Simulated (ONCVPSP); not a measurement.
# An ONCV potential for P, from input to tests

Task: generate the file, and judge it by its errors in other configurations, its logarithmic derivatives, its ghosts and its cutoff.

The numbers are computed with ONCVPSP 4.0.1.1 (patched build) (PBE, scalar-relativistic, spin-unpolarised reference atom).

### Step 1. The design

The settings as typed:

```
element                 : phosphorus (P, Z = 15)
type                    : optimised norm-conserving Vanderbilt (ONCV)
frozen core             : [He]
valence charge          : 13
reference configuration : 2s2 2p6 3s2 3p1 (charge +2)
partial waves           : 2s+3s: rc 0.90 bohr, ncon 4, nbas 7, qcut 10.5 1/bohr, 2 projectors; 2p+3p: rc 0.90 bohr, ncon 4, nbas 8, qcut 19 1/bohr, 2 projectors; d scattering state at 0.06 Ha: rc 0.75 bohr, ncon 4, nbas 7, qcut 13.2 1/bohr, 2 projectors, debl 2 Ha
local potential         : polynomial inside 0.75 bohr (lpopt 5, dvloc0 4 Ha)
core correction         : not asked for
```

The nodes and maxima of the atom's own shells, from an earlier all-electron run, set the scale for the radii.

All-electron outer shells of the reference configuration (PBE, scalar-relativistic, ld1.x):

```csv
shell,level (eV),outermost node (bohr),outermost maximum (bohr)
1s,-2108.38,–,0.07
2s,-197.53,0.14,0.42
2p,-148.09,–,0.36
3s,-33.96,0.65,1.52
3p,-24.28,0.63,1.68
```

### Step 2. Generating the potential

P.dat reads:

```
# ATOM AND REFERENCE CONFIGURATION
# atsym  z   nc   nv     iexc    psfile
  P 15.00    1    4        4      upf
#
#   n    l    f
    1    0    2.00
    2    0    2.00
    2    1    6.00
    3    0    2.00
    3    1    1.00
#
# PSEUDOPOTENTIAL AND OPTIMIZATION
# lmax
    2
#
#   l,   rc,      ep,       ncon, nbas, qcut
    0    0.90    0.00    4    7   10.50
    1    0.90    0.00    4    8   19.00
    2    0.75    0.06    4    7   13.20
#
# LOCAL POTENTIAL
# lloc, lpopt,  rc(5),   dvloc0
    4    5    0.75    4.00
#
# VANDERBILT-KLEINMAN-BYLANDER PROJECTORs
# l, nproj, debl
    0    2    1.70
    1    2    1.80
    2    2    2.00
#
# MODEL CORE CHARGE
# icmod, fcfact, rcfact
    0    0.00    0.00
#
# LOG DERIVATIVE ANALYSIS
# epsh1, epsh2, depsh
   -9.00    5.00    0.04
#
# OUTPUT GRID
# rlmax, drl
    6.00    0.01
#
# TEST CONFIGURATIONS
# ncnf
    4
# nvcnf
#   n    l    f
    4
    2    0    2.00
    2    1    6.00
    3    0    2.00
    3    1    3.00
#
    4
    2    0    2.00
    2    1    6.00
    3    0    2.00
    3    1    2.00
#
    4
    2    0    2.00
    2    1    6.00
    3    0    2.00
    3    1    0.00
#
    4
    2    0    2.00
    2    1    6.00
    3    0    0.00
    3    1    5.00
#
```

Started as:

```bash
oncvpsp.x < P.dat > P.out
```

What the program wrote to P.out (without the consistency checks and plot data):

```text
ONCVPSP  (Optimized Norm-Conservinng Vanderbilt PSeudopotential)
scalar-relativistic version 4.0.1.1, modified

#   n    l    f        energy (Ha)
    1    0    2.00    -7.7481501E+01
    2    0    2.00    -7.2589583E+00
    2    1    6.00    -5.4421928E+00
    3    0    2.00    -1.2478734E+00
    3    1    1.00    -8.9209700E-01

Reference configufation results
  iterations    25
  all-electron total energy (Ha)   -3.40840950D+02

Begin loop to  construct optimized pseudo wave functions
and semi-local pseudopoentials for all angular momenta

Calculating optimized projector #   1

 for l=   0

    Fraction of norm inside rc  0.939058
    Optimizing pswf for qcut=  10.50 a_B^-1,  ecut=  55.12 Ha
    Residual kinetic energy error=  5.44D-06 Ha

    Energy error per electron        Cutoff
         Ha          eV             Ha
         0.01000     0.27211       29.04
         0.00100     0.02721       37.30
         0.00010     0.00272       44.07
         0.00001     0.00027       51.22

Calculating optimized projector #   2

 for l=   0

    Fraction of norm inside rc  0.063844
    Optimizing pswf for qcut=  10.50 a_B^-1,  ecut=  55.12 Ha
    Residual kinetic energy error=  6.06D-05 Ha

    Energy error per electron        Cutoff
         Ha          eV             Ha
         0.01000     0.27211       22.70
         0.00100     0.02721       30.53
         0.00010     0.00272       40.14
         0.00001     0.00027      165.04

Calculating optimized projector #   1

 for l=   1

    Fraction of norm inside rc  0.937097
    Optimizing pswf for qcut=  19.00 a_B^-1,  ecut= 180.52 Ha
    Residual kinetic energy error=  2.38D-08 Ha

    Energy error per electron        Cutoff
         Ha          eV             Ha
         0.01000     0.27211      100.10
         0.00100     0.02721      120.16
         0.00010     0.00272      138.06
         0.00001     0.00027      152.27

Calculating optimized projector #   2

 for l=   1

    Fraction of norm inside rc  0.050691
    Optimizing pswf for qcut=  19.00 a_B^-1,  ecut= 180.52 Ha
    Residual kinetic energy error=  1.32D-08 Ha

    Energy error per electron        Cutoff
         Ha          eV             Ha
         0.01000     0.27211       83.38
         0.00100     0.02721      109.26
         0.00010     0.00272      130.34
         0.00001     0.00027      147.36

   Wellstate for l =  2  n =  4
     eigenvalue =   0.0600
     asymptotic potential =   0.5600
     half-point radius =  5.4552

   Wellstate for l =  2  n =  4
     eigenvalue =   2.0600
     asymptotic potential =   2.5600
     half-point radius =  1.8626

Calculating optimized projector #   1

 for l=   2

    Fraction of norm inside rc  0.012103
    Optimizing pswf for qcut=  13.17 a_B^-1,  ecut=  86.79 Ha
    Residual kinetic energy error=  2.61D-05 Ha

    Energy error per electron        Cutoff
         Ha          eV             Ha
         0.01000     0.27211       21.90
         0.00100     0.02721       47.60
         0.00010     0.00272       73.25
         0.00001     0.00027      132.62

Calculating optimized projector #   2

 for l=   2

    Fraction of norm inside rc  0.036730
    Optimizing pswf for qcut=  13.17 a_B^-1,  ecut=  86.79 Ha
    Residual kinetic energy error=  1.20D-04 Ha

    Energy error per electron        Cutoff
         Ha          eV             Ha
         0.01000     0.27211       38.79
         0.00100     0.02721       65.99
         0.00010     0.00272       88.41
         0.00001     0.00027      156.73

Construct Vanderbilt / Kleinmman-Bylander projectors

B matrix Hermiticity error, ll=   0
   1   2    8.8672E-04

  Orthonormal projector coefficients  3.4990E+00 -2.1470E+00

B matrix Hermiticity error, ll=   1
   1   2    5.3145E-04

  Orthonormal projector coefficients -2.2581E+01 -6.5161E+00

B matrix Hermiticity error, ll=   2
   1   2   -1.8508E-05

  Orthonormal projector coefficients -2.3638E+01 -5.3596E+00

Pseudoatom total energy -122.757376

Diagnostic tests using Vanderbilt-Kleinman-Bylander pseudopotentials
  1 or more projectors used as specified by nproj input data

   l    rcore       rmatch      e in        delta e   norm test  slope test

   0   0.9016414   0.9290172  -7.2589583   0.0000136   1.0002495   1.0002347
   0   0.9016414   0.9290172  -1.2478734   0.0000255   1.0000670   1.0000560

   1   0.9016414   0.9290172  -5.4421928  -0.0000145   1.0002106   1.0002242
   1   0.9016414   0.9290172  -0.8920970   0.0000305   1.0000838   1.0000753

   2   0.7535194   0.7763979   0.0600000   0.0001578   1.0001862   1.0001862
   2   0.7535194   0.7763979   2.0600000   0.0002169   1.0002373   1.0002373

 Testing for bound ghosts
   n   l    E NL Schr. Eq   E Basis Diag.   E Cutoff

   1   0       -7.258945       -7.258935    233.26
   2   0       -1.247848       -1.031594    233.26

   2   1       -5.442207       -5.442156    373.57
   3   1       -0.892067       -0.576545    373.57

   3   2       -0.441278        0.412203    449.57

 Testing for highly-localized positive-energy ghosts
       l    <radius>/rc     E Basis Diag.   E Cutoff

Test configuration 0

   n   l     f        eae           eps        diff
   1   0  2.0000  -77.48150135
   2   0  2.0000   -7.25895834   -7.25894473    1.36D-05
   2   1  6.0000   -5.44219278   -5.44220727   -1.45D-05
   3   0  2.0000   -1.24787342   -1.24784794    2.55D-05
   3   1  1.0000   -0.89209700   -0.89206650    3.05D-05

    Total energies and differences
      AE_ref= -3.40840950D+02  AE_tst= -3.40840950D+02  dif=  0.00D+00
      PS_ref= -1.22757376D+02  PS_tst= -1.22757376D+02  dif=  5.68D-14
      PSP excitation error= -5.68D-14

Test configuration 1

   n   l     f        eae           eps        diff
   1   0  2.0000  -76.59189075
   2   0  2.0000   -6.39406272   -6.39390439    1.58D-04
   2   1  6.0000   -4.57504848   -4.57741913   -2.37D-03
   3   0  2.0000   -0.51336413   -0.51326760    9.65D-05
   3   1  3.0000   -0.20237180   -0.20240228   -3.05D-05

    Total energies and differences
      AE_ref= -3.40840950D+02  AE_tst= -3.41902143D+02  dif= -1.06D+00
      PS_ref= -1.22757376D+02  PS_tst= -1.23818679D+02  dif= -1.06D+00
      PSP excitation error=  1.10D-04

Test configuration 2

   n   l     f        eae           eps        diff
   1   0  2.0000  -76.99054902
   2   0  2.0000   -6.78485345   -6.78471720    1.36D-04
   2   1  6.0000   -4.96658816   -4.96813671   -1.55D-03
   3   0  2.0000   -0.85579034   -0.85573515    5.52D-05
   3   1  2.0000   -0.52239719   -0.52243546   -3.83D-05

    Total energies and differences
      AE_ref= -3.40840950D+02  AE_tst= -3.41544589D+02  dif= -7.04D-01
      PS_ref= -1.22757376D+02  PS_tst= -1.23461067D+02  dif= -7.04D-01
      PSP excitation error=  5.14D-05

Test configuration 3

   n   l     f        eae           eps        diff
   1   0  2.0000  -78.05541584
   2   0  2.0000   -7.80532563   -7.80551652   -1.91D-04
   2   1  6.0000   -5.99094681   -5.98856772    2.38D-03
   3   0  2.0000   -1.67625132   -1.67621851    3.28D-05

    Total energies and differences
      AE_ref= -3.40840950D+02  AE_tst= -3.39748055D+02  dif=  1.09D+00
      PS_ref= -1.22757376D+02  PS_tst= -1.21664547D+02  dif=  1.09D+00
      PSP excitation error=  6.52D-05

Test configuration 4

   n   l     f        eae           eps        diff
   1   0  2.0000  -76.70440325
   2   0  2.0000   -6.50373138   -6.50598716   -2.26D-03
   2   1  6.0000   -4.68380435   -4.69012171   -6.32D-03
   3   1  5.0000   -0.24225487   -0.24230004   -4.52D-05

    Total energies and differences
      AE_ref= -3.40840950D+02  AE_tst= -3.41270039D+02  dif= -4.29D-01
      PS_ref= -1.22757376D+02  PS_tst= -1.23186896D+02  dif= -4.30D-01
      PSP excitation error=  4.31D-04
```

It took 5 s on 1 thread of Neoverse-N1, shared host.

All-electron and pseudo partial waves u(r) = r·R(r), from the program's wave files:

```
r (bohr)    2s AE   2s PS
   0.045  -0.6580  0.2393
   0.090  -0.5014  0.4702
   0.135  -0.0678  0.6848
   0.180   0.3965  0.8761
   0.225   0.7926  1.0387
   0.270   1.0897  1.1687
   0.315   1.2878  1.2640
   0.360   1.3999  1.3245
   0.405   1.4432  1.3514
   0.450   1.4351  1.3480
   0.495   1.3896  1.3180
   0.540   1.3189  1.2660
   0.585   1.2328  1.1974
   0.630   1.1381  1.1168
   0.675   1.0402  1.0289
   0.720   0.9429  0.9378
   0.765   0.8489  0.8470
   0.810   0.7597  0.7592
   0.855   0.6765  0.6763
   0.900   0.5998  0.5997
   0.945   0.5298  0.5297
   0.990   0.4665  0.4664
   1.035   0.4095  0.4094
   1.080   0.3586  0.3585
   1.125   0.3134  0.3133
   1.170   0.2734  0.2733
```

### Step 3. Transferability, from the output's test configurations

The tests as a table, with energies relative to 2s2 2p6 3s2 3p1.

| valence configuration | charge | ΔE all-electron (eV) | error AE − PS (meV) |
| --- | --- | --- | --- |
| 2s2 2p6 3s2 3p3 | 0 | -28.877 | +3.0 |
| 2s2 2p6 3s2 3p2 | +1 | -19.147 | +1.4 |
| 2s2 2p6 3s2 3p0 | +3 | 29.739 | +1.8 |
| 2s2 2p6 3s0 3p5 | 0 | -11.676 | +12 |

### Step 4. Does it scatter like the atom?

Taken from the files of the generation run. The phase is arctan(r·R′/R) of the radial function R, unwrapped, with energies in Ha. A pole is an energy at which the radial function vanishes at the test radius. The pseudo phase is shifted by a multiple of π to meet the all-electron one at the reference energy. Levels narrower than the energy grid can be missing from the poles. The last column is the largest difference on the grid between −0.5 and +0.5 Ha.

| channel | radius (bohr) | reference (Ha) | poles AE | poles PS | window around the reference with phases within 0.05 rad (Ha) | largest difference near zero (rad) |
| --- | --- | --- | --- | --- | --- | --- |
| s | 0.91 | -1.25 | -6.11 | -6.11 | the whole range | 0.000 |
| p | 0.91 | -0.89 | -4.51 | -4.51 | the whole range | 0.000 |
| d | 0.76 | 0.06 | none | none | the whole range | 0.000 |

Phases (rad) along the scan:

| E (Ha) | p AE | p PS | s AE | s PS |
| --- | --- | --- | --- | --- |
| -8.96 | 0.997 | 0.997 | 0.213 | 0.213 |
| -8.24 | 0.874 | 0.874 | -0.610 | -0.610 |
| -7.52 | 0.637 | 0.637 | -1.176 | -1.176 |
| -6.80 | 0.092 | 0.092 | -1.436 | -1.436 |
| -6.08 | -0.789 | -0.789 | -1.576 | -1.576 |
| -5.36 | -1.307 | -1.307 | -1.669 | -1.669 |
| -4.64 | -1.542 | -1.542 | -1.740 | -1.740 |
| -3.92 | -1.679 | -1.679 | -1.803 | -1.803 |
| -3.20 | -1.778 | -1.778 | -1.864 | -1.864 |
| -2.48 | -1.866 | -1.866 | -1.928 | -1.928 |
| -1.76 | -1.955 | -1.955 | -2.001 | -2.001 |
| -1.04 | -2.056 | -2.056 | -2.091 | -2.091 |
| -0.32 | -2.183 | -2.183 | -2.206 | -2.206 |
| 0.40 | -2.354 | -2.353 | -2.362 | -2.362 |
| 1.12 | -2.595 | -2.594 | -2.579 | -2.579 |
| 1.84 | -2.926 | -2.924 | -2.875 | -2.876 |
| 2.56 | -3.315 | -3.313 | -3.231 | -3.232 |
| 3.28 | -3.670 | -3.667 | -3.576 | -3.578 |
| 4.00 | -3.935 | -3.932 | -3.849 | -3.852 |
| 4.72 | -4.119 | -4.116 | -4.045 | -4.048 |

### Step 5. Convergence and ghost test

Read off the output, the cutoffs (Ha) at which the residual kinetic energy of the hardest occupied pseudo-wave falls to 1 and 0.1 mHa per electron: 120 Ha and 138 Ha.

The program's own ghost test: no bound ghost flagged; no localised positive-energy state flagged.

Cutoff (Ha) at which the first wave of each channel reaches a given error (Ha per electron):

```
  error     s      p      d
1.0e-02  29.0  100.1   21.9
3.2e-03  33.3  110.8   34.0
1.0e-03  37.3  120.2   47.6
3.2e-04  40.6  129.8   61.1
1.0e-04  44.1  138.1   73.3
3.2e-05  47.3  145.6   84.7
1.0e-05  51.2  152.3  132.6
```

### Step 6. Summary of results

| quantity | value |
| --- | --- |
| cutoffs for 1 and 0.1 mHa per electron, occupied waves | 120 Ha and 138 Ha |
| bound ghosts | none found |
| GHOST(+) flags | none at low energy |
| largest test error (AE − PS) | +12 meV, for 2s2 2p6 3s0 3p5 |
| largest phase difference near zero energy, channels read | 0.000 rad |

The worst unpolarised test, 2s2 2p6 3s0 3p5, is off by 12 meV on 11.7 eV; by total energies transferability rates as good. The potential is very hard: the looser tolerance needs 120 Ha. No bound ghost shows below the valence levels. Near zero energy the phases of the channels with partial waves agree within 0.001 rad.
